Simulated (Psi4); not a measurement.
**GeH4O2 (SMILES [OH][GeH2][OH]) at B3LYP/cc-pVDZ**

What is the vertical singlet–triplet gap of GeH4O2 at B3LYP/cc-pVDZ? Input form: a Python script.

Program for the calculation: Psi4 1.11.

### 1 The structure to begin with

GeH4O2: 7 atoms, total charge 0, spin state singlet. SMILES: `[OH][GeH2][OH]`. The shape is that of a PBE0-D4/def2-TZVP optimisation. This is one conformer, not always the lowest.

Bond lengths: O1–Ge2 1.776 Å, Ge2–O3 1.773 Å, O1–H4 0.959 Å, Ge2–H5 1.543 Å, Ge2–H6 1.525 Å, O3–H7 0.959 Å. Angles: O1–Ge2–O3 110.8°, O1–Ge2–H5 108.6°, O1–Ge2–H6 106.6°, O3–Ge2–H5 109.7°, O3–Ge2–H6 104.9°, Ge2–O1–H4 113.3°, Ge2–O3–H7 113.6°, H5–Ge2–H6 116.1°.

### 2 Energy and gradient at B3LYP/cc-pVDZ

File geh4o2.xyz:

```xyz
7
GeH4O2
O     -1.491300    -0.416000    -0.173900
Ge     0.023500     0.377000     0.305300
O      1.347400    -0.798900     0.400600
H     -1.634900    -0.418700    -1.122100
H      0.363400     1.460500    -0.739100
H     -0.172500     0.863100     1.737300
H      1.625600    -1.135200    -0.453800
```

File calc.py:

```python
import psi4

psi4.set_memory('2200 MB')
psi4.set_num_threads(1)
psi4.core.set_output_file('output.dat', False)

with open('geh4o2.xyz') as f:
    atoms = ''.join(f.readlines()[2:])
molecule = psi4.geometry('0 1\n' + atoms + 'symmetry c1')

psi4.set_options({
    'basis': 'cc-pVDZ',
    'reference': 'rks',
    'puream': True,
    'e_convergence': 1e-09,
    'd_convergence': 1e-08,
    'scf_type': 'pk',
    'dft_radial_points': 99,
    'dft_spherical_points': 590,
})

e_tot, wfn = psi4.gradient('b3lyp', return_wfn=True)
psi4.oeprop(wfn, 'QUADRUPOLE', 'MAYER_INDICES', 'DIPOLE', title='B3LYP')
print('gradient / Eh bohr^-1')
print(e_tot.np.round(6))
print(f'energy = {wfn.energy():.10f} Eh')
```

Started as:

```bash
$ python calc.py
```

output.dat:

```text
[...]
  Running in c1 symmetry.
[...]
  Nuclear repulsion =  219.679499594560724
[...]
  Multiplicity = 1
[...]
  Nalpha       = 26
  Nbeta        = 26
[...]
    Number of basis functions: 75
[...]
   @RKS iter   1: -2229.20881923147635   -3.05200e+00   1.65360e-02 ADIIS/DIIS
[...]
   @RKS iter  11: -2229.90526832981732   -5.00222e-12   1.81161e-09 DIIS
[...]
    Orbital Energies [Eh]
    ---------------------
    Doubly Occupied:
       1A   -398.799909     2A    -49.840502     3A    -44.362412
       4A    -44.362279     5A    -44.362018     6A    -19.134382
       7A    -19.133563     8A     -6.262137     9A     -4.434025
      10A     -4.433195    11A     -4.431519    12A     -1.258384
      13A     -1.255176    14A     -1.250953    15A     -1.249388
      16A     -1.249304    17A     -0.989207    18A     -0.970036
      19A     -0.576829    20A     -0.483701    21A     -0.448046
      22A     -0.378492    23A     -0.342654    24A     -0.339479
      25A     -0.301771    26A     -0.296894
[...]
  @RKS Final Energy: -2229.90526832981732
   => Energetics <=
    Nuclear Repulsion Energy =            219.6794995945607241
    One-Electron Energy =               -3541.7131733322912623
    Two-Electron Energy =                1170.8981001700408342
    DFT Exchange-Correlation Energy =     -78.7696947621274859
    Empirical Dispersion Energy =           0.0000000000000000
    VV10 Nonlocal Energy =                  0.0000000000000000
    Total Energy =                      -2229.9052683298173179
[...]
  -Total Gradient:
     Atom            X                  Y                   Z
    ------   -----------------  -----------------  -----------------
       1        0.010737436016     0.005408458591    -0.006038857574
       2       -0.001094644901    -0.010919812112     0.000017729288
       3       -0.007973810638     0.005593811868    -0.009660941919
       4        0.001052053314     0.000070658207     0.008609096120
       5       -0.000638302308    -0.002800088208     0.001362110587
       6        0.000192439338    -0.000273860792    -0.001992428775
       7       -0.002268345514     0.002908039369     0.007691155085
[...]
 Multipole Moments:
 ------------------------------------------------------------------------------------
     Multipole            Electronic (a.u.)      Nuclear  (a.u.)        Total (a.u.)
 ------------------------------------------------------------------------------------
 L = 1.  Multiply by 2.5417464519 to convert [e a0] to [Debye]
 Dipole X            :          0.1928700           -0.0702225            0.1226475
 Dipole Y            :          2.6558811           -2.3478850            0.3079961
 Dipole Z            :          1.1440505           -2.0944336           -0.9503830
 Magnitude           :                                                    1.0065445
 L = 2.  Multiply by 1.3450342976 to convert [e a0^2] to [Debye ang]
 Quadrupole XX       :       -158.7262858          135.0211640          -23.7051218
 Quadrupole XY       :         14.0427947          -14.7485662           -0.7057714
[...]
```

The script printed:

```text
gradient / Eh bohr^-1
[[ 1.0737e-02  5.4080e-03 -6.0390e-03]
 [-1.0950e-03 -1.0920e-02  1.8000e-05]
 [-7.9740e-03  5.5940e-03 -9.6610e-03]
 [ 1.0520e-03  7.1000e-05  8.6090e-03]
 [-6.3800e-04 -2.8000e-03  1.3620e-03]
 [ 1.9200e-04 -2.7400e-04 -1.9920e-03]
 [-2.2680e-03  2.9080e-03  7.6910e-03]]
energy = -2229.9052683298 Eh
```

Run time: 41 s. Hardware: 1 thread of AMD EPYC 7R43 (Zen 3), shared host; peak memory 1.2 GiB.

### 3 The triplet, same level

File job.py:

```python
import psi4

psi4.set_memory(2200000000)
psi4.set_num_threads(1)
psi4.core.set_output_file('run.log', False)

molecule = psi4.geometry("""
0 3
O     -1.491300    -0.416000    -0.173900
Ge     0.023500     0.377000     0.305300
O      1.347400    -0.798900     0.400600
H     -1.634900    -0.418700    -1.122100
H      0.363400     1.460500    -0.739100
H     -0.172500     0.863100     1.737300
H      1.625600    -1.135200    -0.453800
symmetry c1
no_reorient
no_com
""")

psi4.set_options({
    'basis': 'cc-pVDZ',
    'reference': 'uks',
    'puream': True,
    'e_convergence': 1e-09,
    'd_convergence': 1e-08,
    'scf_type': 'pk',
    'dft_radial_points': 99,
    'dft_spherical_points': 590,
    'maxiter': 100,
})

energy_value, wavefunction = psi4.gradient('B3LYP', return_wfn=True)
print('gradient / Eh bohr^-1')
print(energy_value.np.round(6))
print(f'energy = {wavefunction.energy():.10f} Eh')
```

Started as:

```bash
$ python job.py
```

run.log:

```text
[...]
  Running in c1 symmetry.
[...]
  Nuclear repulsion =  219.679499594560724
[...]
  Multiplicity = 3
[...]
  Nalpha       = 27
  Nbeta        = 25
[...]
    Number of basis functions: 75
[...]
   @UKS iter   1: -2228.86435460409439   -2.70754e+00   1.66525e-02 ADIIS/DIIS
[...]
   @UKS iter  25: -2229.65126692012200   -6.36646e-12   7.14988e-09 DIIS
[...]
   @S^2 Observed:                2.006946989E+00
[...]
    Orbital Energies [Eh]
    ---------------------
    Alpha Occupied:
       1A   -398.799179     2A    -49.841275     3A    -44.363461
       4A    -44.363009     5A    -44.361883     6A    -19.233137
       7A    -19.188716     8A     -6.263273     9A     -4.437462
      10A     -4.433718    11A     -4.430450    12A     -1.263644
      13A     -1.259451    14A     -1.251214    15A     -1.250287
      16A     -1.249291    17A     -1.075327    18A     -1.030755
      19A     -0.614672    20A     -0.538500    21A     -0.487161
      22A     -0.452575    23A     -0.416665    24A     -0.401808
      25A     -0.365143    26A     -0.343582    27A     -0.059992
    Alpha Virtual:
[...]
  @UKS Final Energy: -2229.65126692012200
   => Energetics <=
    Nuclear Repulsion Energy =            219.6794995945607241
    One-Electron Energy =               -3540.3976786723901569
    Two-Electron Energy =                1169.7597392796601525
    DFT Exchange-Correlation Energy =     -78.6928271219524476
    Empirical Dispersion Energy =           0.0000000000000000
    VV10 Nonlocal Energy =                  0.0000000000000000
    Total Energy =                      -2229.6512669201219978
  UHF NO Occupations:
  HONO-2 :   25  A 1.9974303
  HONO-1 :   26  A 1.0000000
[...]
 Multipole Moments:
 ------------------------------------------------------------------------------------
     Multipole            Electronic (a.u.)      Nuclear  (a.u.)        Total (a.u.)
 ------------------------------------------------------------------------------------
 L = 1.  Multiply by 2.5417464519 to convert [e a0] to [Debye]
 Dipole X            :          0.4650894           -0.4112044            0.0538850
 Dipole Y            :         -5.5088115            5.8855520            0.3767405
 Dipole Z            :        -21.1890114           20.7973809           -0.3916305
 Magnitude           :                                                    0.5460874
[...]
  -Total Gradient:
     Atom            X                  Y                   Z
    ------   -----------------  -----------------  -----------------
       1        0.052710492915     0.019719994842    -0.017609718850
       2        0.016038201378    -0.055625803944     0.009033120178
       3       -0.060896504251     0.035241473709    -0.066700284307
       4        0.004240035881     0.001039947511     0.028752468331
       5       -0.000974382413    -0.014657783939    -0.004699536034
       6        0.001402793761    -0.006699805132    -0.002377839996
       7       -0.012514260449     0.020967497959     0.053589360484
[...]
```

The script printed:

```text
gradient / Eh bohr^-1
[[ 0.05271   0.01972  -0.01761 ]
 [ 0.016038 -0.055626  0.009033]
 [-0.060897  0.035241 -0.0667  ]
 [ 0.00424   0.00104   0.028752]
 [-0.000974 -0.014658 -0.0047  ]
 [ 0.001403 -0.0067   -0.002378]
 [-0.012514  0.020967  0.053589]]
energy = -2229.6512669201 Eh
```

It took 69 s on 1 thread of AMD EPYC 7R43 (Zen 3), shared host; peak memory 1.2 GiB.

### 4 Summary of results

Level: B3LYP/cc-pVDZ.

| quantity | value |
| --- | --- |
| singlet: total energy | -2229.90527 Eh |
| singlet: dipole moment | 2.56 D |
| singlet: HOMO energy | -8.08 eV |
| singlet: LUMO energy | 0.53 eV |
| singlet: HOMO–LUMO gap | 8.61 eV |
| singlet: largest force on an atom | 0.705 eV/Å |
| triplet: total energy | -2229.65127 Eh |
| triplet: dipole moment | 1.39 D |
| triplet: HOMO energy (highest over α and β) | -1.63 eV |
| triplet: ⟨S²⟩ | 2.007 |
| triplet: largest force on an atom | 4.985 eV/Å |
| vertical energy of the triplet above the singlet | 6.912 eV |

In words: At this shape the triplet lies 6.91 eV (667 kJ/mol) above the singlet. The largest force (singlet) is 0.71 eV/Å: the shape isn't a stationary point for this species at this level. With no_com the log's rotational constants are taken about the origin, not the centre of mass, so they aren't the molecule's.
